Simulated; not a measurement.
# C: a slab and its surfaces, (111), 6 layers

Aim: cut a slab of C (111), 6 layers from the relaxed bulk, relax it, and get surface energy and work function. The runs shown use PAW. Its runs: bulk cell relaxed (PAW); bulk in the slab's orientation (PAW); the reference run (PAW); atoms relaxed (PAW); no images along the normal (PAW); core holes in 1s of C (PAW).

Method: DFT, PBEsol, PAW with the program's default frozen-core files, scalar-relativistic.

**1. The structure to begin with**

Symmetry: Fd-3m, No. 227, cubic system. The conventional cell has a = 3.573 Å, b = 3.573 Å, c = 3.573 Å, α = 90.00°, β = 90.00°, γ = 90.00°. C (site symmetry -43m) has 4 C at 1.55 Å as nearest neighbours.

As a file:

```cif
data_structure
_symmetry_space_group_name_H-M 'Fd-3m:1'
_symmetry_Int_Tables_number 227
_cell_length_a 3.5726
_cell_length_b 3.5726
_cell_length_c 3.5726
_cell_angle_alpha 90.000
_cell_angle_beta 90.000
_cell_angle_gamma 90.000
_cell_volume 45.60
loop_
_atom_site_label
_atom_site_type_symbol
_atom_site_symmetry_multiplicity
_atom_site_Wyckoff_symbol
_atom_site_fract_x
_atom_site_fract_y
_atom_site_fract_z
_atom_site_occupancy
C1 C 8 b 0.00000 0.50000 0.00000 1
```

The file gives the conventional cell by its symmetry; the runs use the cell typed in the input.

Atoms are numbered in the order of the input: C1, C2.

**2. Bulk cell relaxed, PAW**

input.yaml

```yaml
crystal:
  lattice:
    - [0.0, 1.7863159877, 1.7863159877]
    - [1.7863159877, 0.0, 1.7863159877]
    - [1.7863159877, 1.7863159877, 0.0]
  atoms:
    - { symbol: C, position: [-0.125, -0.125, -0.125] }
    - { symbol: C, position: [0.125, 0.125, 0.125] }
kpoints:
  mp_grid: { grid: [16, 16, 16] }
scf:
  occupations: { method: fermi_dirac, width: 0.02 }
hamiltonian:
  xc: pbesol
  pseudopotentials: { kind: paw }
output:
  forces: true
  stress: true
relax:
  f_tol: 0.005
  max_steps: 40
  cell: {}
```

The run is started by

```console
$ dft run input.yaml --threads 2 --pin off --max-ram 4096MiB --backend cpu --events-out ev --progress --plain --runs-dir out
```

Standard output (excerpt; [...] marks lines left out):

```text
[...]
Pseudopotentials: kind: paw
Pseudopotential: C, paw, valence charge 4, recommended cutoff 420 eV (normal)
Functional definition: PBEsol
[...]
Crystal: 2 atoms, lattice volume = 11.400 Å³
Basis set: ecut = 420 eV, 229 PW (Γ), exchange–correlation on 36×36×36 points (8 copies of the dense FFT grid, shifted against one another)
Bands: 8, of which v1, the nominal top of the filled ones, is band 4 counted from 1 (3 counted from 0)
Symmetry: 48 space group operations
Space group: Fd-3m (ITA 227), of the structure as read, at distance tolerance 2.3e-5 Å
k-points: 145 of 4096
[...]
SCF iter   1: F=—  HF=-493.332693 eV  |F-HF|=—  |Δ(HF+E_count)|=         —  Δρ=5.15e-3  dr2=2.51e-3  ethr=1.77e-3  ⟨swp⟩=5.1  Hψ=7577  notcnv=0
[...]
relax step   1: F+E_penalty+E_count = -493.33199065 eV  Δ(F+E_penalty+E_count) = +0.000e0 eV  max|allowed force component| = 1.793e-17 eV/Å  Δτ_max = 0.0000 Å  P = -6.928 GPa  Ω = 11.400 Å³  (6 SCF iters, dr2 threshold 1.00e-7 eV, accepted)
[...]
relax step   3: F+E_penalty+E_count = -493.33697692 eV  Δ(F+E_penalty+E_count) = -9.937e-4 eV  max|allowed force component| = 6.361e-17 eV/Å  Δτ_max = 0.0000 Å  P = +0.053 GPa  Ω = 11.223 Å³  energy of the carried Pulay correction = +1.153e-3 eV  (6 SCF iters, dr2 threshold 2.00e-7 eV, accepted)
[...]
relax step   4: F+E_penalty+E_count = -493.33696862 eV  Δ(F+E_penalty+E_count) = +8.301e-6 eV  max|allowed force component| = 5.551e-17 eV/Å  Δτ_max = 0.0000 Å  P = -0.000 GPa  Ω = 11.225 Å³  energy of the carried Pulay correction = +1.144e-3 eV  (7 SCF iters, accepted)
[...]
SCF iter   2: F=—  HF=-493.335888 eV  |F-HF|=—  |Δ(HF+E_count)|=   1.27e-6  Δρ=6.47e-5  dr2=6.13e-8  ethr=3.41e-9  ⟨swp⟩=1.0  Hψ=1164  notcnv=0
```

**3. The output, continued: bulk cell relaxed**

The log, continued:

```text
SCF iter   3: F=—  HF=-493.335888 eV  |F-HF|=—  |Δ(HF+E_count)|=   7.38e-8  Δρ=2.86e-6  dr2=1.32e-10  ethr=7.66e-10  ⟨swp⟩=2.0  Hψ=1740  notcnv=0
iter 4 did not close the SCF: its close was put off for the readings that it lacked (scf_convergence_deferred on its scf_iter line)
SCF iter   4: F=-493.335888 eV  HF=-493.335888 eV  |F-HF|=6.82e-13  |Δ(HF+E_count)|=  2.11e-10  Δρ=1.66e-7  dr2=6.93e-13  ethr=1.66e-12  ⟨swp⟩=2.0  Hψ=1704  notcnv=0
iter 5 did not close the SCF: its close was put off for the readings that it lacked (scf_convergence_deferred on its scf_iter line)
SCF iter   5: F=-493.335888 eV  HF=-493.335888 eV  |F-HF|=5.68e-14  |Δ(HF+E_count)|=  5.12e-13  Δρ=9.69e-9  dr2=6.81e-15  ethr=1.00e-12  ⟨swp⟩=1.0  Hψ=1160  notcnv=0
iter 6 did not close the SCF: its close was put off for the readings that it lacked (scf_convergence_deferred on its scf_iter line)
SCF iter   6: F=-493.335888 eV  HF=-493.335888 eV  |F-HF|=1.14e-13  |Δ(HF+E_count)|=  5.68e-14  Δρ=9.62e-10  dr2=5.41e-17  ethr=1.00e-12  ⟨swp⟩=1.0  Hψ=1160  notcnv=0
iter 7 did not close the SCF: its close was put off for the readings that it lacked (scf_convergence_deferred on its scf_iter line)
SCF iter   7: F=-493.335888 eV  HF=-493.335888 eV  |F-HF|=1.14e-13  |Δ(HF+E_count)|=    0.00e0  Δρ=1.66e-10  dr2=2.64e-18  ethr=1.00e-12  ⟨swp⟩=1.0  Hψ=1160  notcnv=0
SCF iter   8: F=-493.335888 eV  HF=-493.335888 eV  |F-HF|=2.27e-13  |Δ(HF+E_count)|=  3.41e-13  Δρ=2.08e-11  dr2=2.55e-20  ethr=1.00e-12  ⟨swp⟩=1.1  Hψ=2916  notcnv=0
SCF 5 converged in 8 iterations: F = -493.335888 eV  dr2 = 2.55e-20
relax step   5: F+E_penalty+E_count = -493.33588812 eV  Δ(F+E_penalty+E_count) = +1.081e-3 eV  max|allowed force component| = 3.296e-17 eV/Å  Δτ_max = 0.0000 Å  P = -0.161 GPa  Ω = 11.225 Å³  stress off target by 1.61e-1 GPa  SCF on the basis re-selected at this cell (its energy is not comparable with the rows above)  (8 SCF iters)
basis re-selected at this cell: Δ(F+E_penalty+E_count) = +1.081e-3 eV, ΔP = -0.160 GPa vs the last step (what re-selecting the basis moved, of the pressure what is left beyond the Pulay correction that the steps carried, after the strain that the cell walked since its last selection, with what the two solves' SCF thresholds leave and, on support functions, any second-order correction that the steps lacked; it is no measure of the basis error at this ecutwfc). This SCF's stress stands 1.61e-1 GPa from its target on what of the cell is left free (relax.cell.stress_tol is 5.00e-2 GPa) and its largest allowed force component is 3.30e-17 eV/Å (relax.f_tol is 5.00e-3 eV/Å): not within both, so this SCF does not close the relaxation
Crystal: 2 atoms, lattice volume = 11.221 Å³
iter 1 solved again at ethr=1.04e-8 eV; its pass at ethr=3.10e-3 eV (dr2=8.33e-7 eV) is discarded
SCF iter   1: F=—  HF=-493.335915 eV  |F-HF|=—  |Δ(HF+E_count)|=         —  Δρ=9.26e-5  dr2=8.19e-7  ethr=1.04e-8  ⟨swp⟩=1.0  Hψ=8181  notcnv=0
preconditioner: auto → none  [insulator: Δε(μ)=4.035 eV  Ē_g=19.739 eV  σ=0.020 eV  W_gap=1.00  n_scr=0 (ndim 8)  ℏωp=31.4 eV  f_vac=0.000  D(μ)=0.00/eV (n_scr^D=0)  ε∞_Penn≈3.5]
SCF iter   2: F=—  HF=-493.335916 eV  |F-HF|=—  |Δ(HF+E_count)|=   2.43e-7  Δρ=3.69e-5  dr2=1.35e-7  ethr=1.02e-8  ⟨swp⟩=1.5  Hψ=1357  notcnv=0
iter 3 did not close the SCF: its close was put off for the readings that it lacked (scf_convergence_deferred on its scf_iter line)
SCF iter   3: F=-493.335916 eV  HF=-493.335916 eV  |F-HF|=3.32e-10  |Δ(HF+E_count)|=   4.30e-8  Δρ=2.58e-6  dr2=3.07e-10  ethr=1.69e-9  ⟨swp⟩=2.2  Hψ=1747  notcnv=0
iter 4 did not close the SCF: its close was put off for the readings that it lacked (scf_convergence_deferred on its scf_iter line)
SCF iter   4: F=-493.335916 eV  HF=-493.335916 eV  |F-HF|=6.25e-13  |Δ(HF+E_count)|=  3.41e-10  Δρ=1.69e-7  dr2=2.30e-12  ethr=3.84e-12  ⟨swp⟩=2.1  Hψ=1745  notcnv=0
iter 5 did not close the SCF: its close was put off for the readings that it lacked (scf_convergence_deferred on its scf_iter line)
SCF iter   5: F=-493.335916 eV  HF=-493.335916 eV  |F-HF|=0.00e0  |Δ(HF+E_count)|=  3.98e-13  Δρ=1.38e-8  dr2=6.23e-15  ethr=1.00e-12  ⟨swp⟩=1.0  Hψ=1160  notcnv=0
iter 6 did not close the SCF: its close was put off for the readings that it lacked (scf_convergence_deferred on its scf_iter line)
SCF iter   6: F=-493.335916 eV  HF=-493.335916 eV  |F-HF|=1.14e-13  |Δ(HF+E_count)|=    0.00e0  Δρ=1.08e-9  dr2=5.73e-17  ethr=1.00e-12  ⟨swp⟩=1.0  Hψ=1160  notcnv=0
SCF iter   7: F=-493.335916 eV  HF=-493.335916 eV  |F-HF|=2.27e-13  |Δ(HF+E_count)|=  3.41e-13  Δρ=2.96e-10  dr2=2.19e-18  ethr=1.00e-12  ⟨swp⟩=1.0  Hψ=2900  notcnv=0
SCF 6 converged in 7 iterations: F = -493.335916 eV  dr2 = 2.19e-18
relax step   6: F+E_penalty+E_count = -493.33591559 eV  Δ(F+E_penalty+E_count) = -2.747e-5 eV  max|allowed force component| = 2.174e-16 eV/Å  Δτ_max = 0.0000 Å  P = -0.001 GPa  Ω = 11.221 Å³  energy of the carried Pulay correction = +2.548e-5 eV  (7 SCF iters, accepted)
iter 1 solved again at ethr=1.86e-8 eV; its pass at ethr=3.10e-3 eV (dr2=1.49e-6 eV) is discarded
SCF iter   1: F=—  HF=-493.335915 eV  |F-HF|=—  |Δ(HF+E_count)|=         —  Δρ=4.45e-8  dr2=5.47e-14  ethr=1.86e-8  ⟨swp⟩=3.3  Hψ=11112  notcnv=0
eigensolver tolerance schedule: the retry pair's looser diagonalisation over-reported the residual by 27172587.72 of it (diagonalisation noise at an unbounded share of the residual, at the tolerance the schedule requests for it); recorded, not acted on — ethr = c·dr2/N_el stays at c = 1.0e-1
iter 2 did not close the SCF: its close was put off for the readings that it lacked (scf_convergence_deferred on its scf_iter line)
SCF iter   2: F=-493.335916 eV  HF=-493.335916 eV  |F-HF|=1.14e-13  |Δ(HF+E_count)|=   5.03e-7  Δρ=2.19e-8  dr2=1.40e-14  ethr=1.00e-12  ⟨swp⟩=2.4  Hψ=1785  notcnv=0
iter 3 did not close the SCF: its close was put off for the readings that it lacked (scf_convergence_deferred on its scf_iter line)
SCF iter   3: F=-493.335916 eV  HF=-493.335916 eV  |F-HF|=1.14e-13  |Δ(HF+E_count)|=    0.00e0  Δρ=1.47e-8  dr2=6.17e-15  ethr=1.00e-12  ⟨swp⟩=1.0  Hψ=1160  notcnv=0
iter 4 did not close the SCF: its close was put off for the readings that it lacked (scf_convergence_deferred on its scf_iter line)
SCF iter   4: F=-493.335916 eV  HF=-493.335916 eV  |F-HF|=1.71e-13  |Δ(HF+E_count)|=    0.00e0  Δρ=8.51e-9  dr2=2.02e-15  ethr=1.00e-12  ⟨swp⟩=1.0  Hψ=1160  notcnv=0
iter 5 did not close the SCF: its close was put off for the readings that it lacked (scf_convergence_deferred on its scf_iter line)
SCF iter   5: F=-493.335916 eV  HF=-493.335916 eV  |F-HF|=2.27e-13  |Δ(HF+E_count)|=  1.14e-13  Δρ=6.44e-9  dr2=1.15e-15  ethr=1.00e-12  ⟨swp⟩=1.0  Hψ=1160  notcnv=0
SCF iter   6: F=-493.335916 eV  HF=-493.335916 eV  |F-HF|=0.00e0  |Δ(HF+E_count)|=  2.27e-13  Δρ=4.26e-9  dr2=5.02e-16  ethr=1.00e-12  ⟨swp⟩=1.4  Hψ=3037  notcnv=0
SCF 7 converged in 6 iterations: F = -493.335916 eV  dr2 = 5.02e-16
relax step   7: F+E_penalty+E_count = -493.33591559 eV  Δ(F+E_penalty+E_count) = -1.137e-13 eV  max|allowed force component| = 2.220e-16 eV/Å  Δτ_max = 0.0000 Å  P = -0.003 GPa  Ω = 11.221 Å³  stress off target by 2.51e-3 GPa  SCF on the basis re-selected at this cell (its energy is not comparable with the rows above)  (6 SCF iters)
basis re-selected at this cell: Δ(F+E_penalty+E_count) = -1.137e-13 eV, ΔP = -0.001 GPa vs the last step (what re-selecting the basis moved, of the pressure what is left beyond the Pulay correction that the steps carried, after the strain that the cell walked since its last selection, with what the two solves' SCF thresholds leave and, on support functions, any second-order correction that the steps lacked; it is no measure of the basis error at this ecutwfc). This SCF's stress stands 2.51e-3 GPa from its target on what of the cell is left free (relax.cell.stress_tol is 5.00e-2 GPa) and its largest allowed force component is 2.22e-16 eV/Å (relax.f_tol is 5.00e-3 eV/Å): within both
SCF converged after 6 iterations
Free energy (F): -493.335916 eV
Harris-Foulkes:  -493.335916 eV  (|F-HF|=0.00e0)
Internal energy: -493.335916 eV  (E = F + TS)
E sigma→0 (E₀):  -493.335916 eV
Fermi energy:    15.497190 eV
--- Per-component energies (eV) ---
  E_band       = 35.319441
  E_kinetic    = 184.675160
  E_local      = -120.849621  (includes V_loc(G=0)·N_el)
  E_nonlocal   = 53.509769
  E_hartree    = 26.158044
  E_xc         = -96.918896
  E_vxc        = -120.694351  (∫ρ·V_xc dr)
  E_paw        = -190.725363  (= ΣΔE_a)
  E_vpaw       = -13.637621  (= ΣTr[D̂ρ^β])
  E_aug_tail   = 0.000017  (compensation charges beyond the density's cutoff)
  E_ewald      = -349.227227
  E_core_change = 0.042201  (= ΣΔE_core)
  E_smearing   = -0.000000  (= −TS)
  E_closure    = -0.000000  (closes the sum)
  Σ components = -493.335916   (vs F -493.335916, Δ=0.00e0)
--- Forces (eV/Å), atoms counted from 1 ---
  atom   1  C     -0.00000000    -0.00000000    -0.00000000
  atom   2  C      0.00000000     0.00000000     0.00000000
  max |Σ_I F_I| component: 3.24e-17 eV/Å
--- Stress (GPa, compression-positive) ---
       -0.002506       0.000000       0.000000
        0.000000      -0.002506      -0.000000
        0.000000      -0.000000      -0.002506
  P = ⅓ Tr σ = -0.0025 GPa (-0.025 kbar)
--- Relaxed structure (5 steps of the walk, 5 accepted, 2 SCFs on fresh bases) ---
  F+E_penalty+E_count = -493.33591559 eV   max|allowed force component| = 2.220e-16 eV/Å   (the final SCF, on the basis selected at the relaxed cell)
  cell:  # Å, volume = 11.2208 Å³
    - [4.9669928661780555e-34, 1.7769057191572157, 1.7769057191572157]
    - [1.7769057191572157, 1.2339358628363803e-33, 1.7769057191572157]
    - [1.7769057191572157, 1.7769057191572157, 1.291358349586976e-33]
  atoms:
    - { symbol: C, position: [-0.125, -0.125, -0.125] }
    - { symbol: C, position: [0.125, 0.125, 0.125] }
```

Run time: 5.7 s. Hardware: 2 threads of Arm Neoverse N1, shared host; peak memory 0.27 GiB.

Step by step:

| step | energy from step 1 (eV/cell) | largest force component (eV/Å) | pressure (GPa) | volume (Å³) |
| --- | --- | --- | --- | --- |
| 1 | 0.0000 | 0.0000 | -6.93 | 11.40 |
| 2 | -0.0040 | 0.0000 | -2.67 | 11.29 |
| 3 | -0.0050 | 0.0000 | 0.05 | 11.22 |
| 4 | -0.0050 | 0.0000 | 0.00 | 11.22 |
| 5 | -0.0039 | 0.0000 | -0.16 | 11.22 |
| 6 | -0.0039 | 0.0000 | 0.00 | 11.22 |
| 7 | -0.0039 | 0.0000 | 0.00 | 11.22 |

Step 1 is the start. Steps 5, 7 repeat the geometry before on a plane-wave basis chosen anew for that cell, so the energy can jump there without any move; the table keeps such jumps.

| input's cell | before | after | change |
| --- | --- | --- | --- |
| a (Å) | 2.526 | 2.513 | -0.5 % |
| b (Å) | 2.526 | 2.513 | -0.5 % |
| c (Å) | 2.526 | 2.513 | -0.5 % |
| volume (Å³/atom) | 5.70 | 5.61 | -1.6 % |

**4. Bulk in the slab's orientation, PAW**

input.yaml

```yaml
crystal:
  lattice:
    - [0.0, 1.7769057192, -1.7769057192]
    - [-1.7769057192, 0.0, 1.7769057192]
    - [3.5538114383, 3.5538114383, 3.5538114383]
  atoms:
    - { symbol: C, position: [0.333333333, 0.666666667, 0.208333333] }
    - { symbol: C, position: [0.666666667, 0.333333333, 0.541666667] }
    - { symbol: C, position: [0.0, 0.0, 0.875] }
    - { symbol: C, position: [0.0, 0.0, 0.125] }
    - { symbol: C, position: [0.333333333, 0.666666667, 0.458333333] }
    - { symbol: C, position: [0.666666667, 0.333333333, 0.791666667] }
kpoints:
  mp_grid: { grid: [12, 12, 4] }
scf:
  occupations: { method: fermi_dirac, width: 0.02 }
hamiltonian:
  xc: pbesol
  pseudopotentials: { kind: paw }
output:
  forces: true
  stress: true
  eigenvalues: true
```

The run is started by

```console
$ dft run input.yaml --threads 2 --pin off --max-ram 4096MiB --backend cpu --events-out ev --progress --plain --runs-dir out
```

Standard output (excerpt; [...] marks lines left out):

```text
[...]
Pseudopotentials: kind: paw
Pseudopotential: C, paw, valence charge 4, recommended cutoff 420 eV (normal)
Functional definition: PBEsol
[...]
Crystal: 6 atoms, lattice volume = 33.662 Å³
Basis set: ecut = 420 eV, 675 PW (Γ), exchange–correlation on 36×36×90 points (8 copies of the dense FFT grid, shifted against one another)
Bands: 18, of which v1, the nominal top of the filled ones, is band 12 counted from 1 (11 counted from 0)
Symmetry: 36 space group operations
Space group: Fd-3m (ITA 227), of the structure as read, at distance tolerance 3.2e-5 Å
k-points: 69 of 576
[...]
SCF iter   1: F=—  HF=-1480.010865 eV  |F-HF|=—  |Δ(HF+E_count)|=         —  Δρ=5.58e-3  dr2=8.44e-3  ethr=1.77e-3  ⟨swp⟩=5.8  Hψ=6334  notcnv=0
[...]
SCF iter   6: F=-1480.007957 eV  HF=-1480.007957 eV  |F-HF|=2.96e-12  |Δ(HF+E_count)|=  7.90e-10  Δρ=1.72e-7  dr2=6.68e-12  ethr=4.94e-12  ⟨swp⟩=2.7  Hψ=3810  notcnv=0
[...]
SCF converged after 6 iterations
Free energy (F): -1480.007957 eV
[...]
E sigma→0 (E₀):  -1480.007957 eV
Fermi energy:    15.531588 eV
[...]
--- Forces (eV/Å), atoms counted from 1 ---
  atom   1  C      0.00001746     0.00001746     0.00001746
  atom   2  C      0.00001746     0.00001746     0.00001746
  atom   3  C      0.00001746     0.00001746     0.00001746
  atom   4  C     -0.00001746    -0.00001746    -0.00001746
  atom   5  C     -0.00001746    -0.00001746    -0.00001746
  atom   6  C     -0.00001746    -0.00001746    -0.00001746
[...]
--- Stress (GPa, compression-positive) ---
       -0.004072      -0.003338      -0.003338
       -0.003338      -0.004072      -0.003338
       -0.003338      -0.003338      -0.004072
  P = ⅓ Tr σ = -0.0041 GPa (-0.041 kbar)
--- Band table (eV; the first three rows and the last of 69) ---
  k-point 0: bands = ["-8.1814", "-5.1309", "-5.1309", "3.9998", "3.9998", "11.1279", "11.1279", "11.1279", "11.1279", "13.4869", "13.4869", "13.4869", "19.0572", "19.0572", "19.0572", "21.7560", "21.7560"]
[...]
```

Wall time 1.9 s (2 threads of Arm Neoverse N1, shared host); peak memory 0.3 GiB.

Read from it: pressure 0.00 GPa; gap on the k mesh 4.11 eV.

**5. The slab as cut**

The slab cell holds 6 atoms: a = 2.513 Å, b = 2.513 Å, c = 20.616 Å, α = 90.00°, β = 90.00°, γ = 120.00°.

[end of part 1 of 2]
